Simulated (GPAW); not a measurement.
PmO:

```
Pm O
1.0
     3.15591    0.00000    0.00000
    -1.57796    2.73310    0.00000
     0.00000    0.00000    3.08001
Pm O
1 1
Direct
  0.00000 0.00000 0.00000
  0.66667 0.33333 0.50000
```

The cell comes from a database or a generator and needn't be the stable form of this composition.

Base run:

- Program: GPAW 26.7.0
- Functional: PBE
- Potentials or basis: GPAW PAW data sets (gpaw-data 1.2.1)
- Cutoff: 600 eV
- Basis: pw
- k mesh: 7 × 7 × 6
- Occupations: gaussian, width 0.05 eV
- Spin: collinear spin, ferromagnetic start
- Starting moments: [4.0, 0.0] μB
- Hubbard terms: Pm f U = 8 eV

Its results: band gap on the k mesh none (metal or under the smearing width); pressure 41.3 GPa; net moment 5.00 μB per cell; site moments Pm +4.73; O -0.04 μB.

Problem. The run is repeated on the same cell with these changes: hubbard terms from Pm f U = 8 eV to Pm f U = 1 eV; start of the occupation matrix from spherical to atoms. What comes out?

Solution. Band gap on the k mesh none (metal or under the smearing width); pressure 30.8 GPa; net moment 4.92 μB per cell; site moments Pm +4.46; O -0.05 μB.

Caveats: the cutoff is short for stress and forces, so pressures can be off by a GPa or more; one-centre terms of the f shell are cut off; the magnetic or orbital state may not be the lowest; the pressure on the cell as given is tens of GPa; spin-orbit coupling is left out, which moves the levels of the heavy elements; the occupation matrix was held by a function in the script for the first cycles and then freed (some runs); the end state hangs on it (some runs).

Of two timed runs behind this (inputs of 2 atoms), the shorter took 87 s of wall time and the longer 17 min, on one thread of Intel Xeon at 2.5 GHz (Skylake/Cascade Lake). The hosts were shared, so the times are rough.
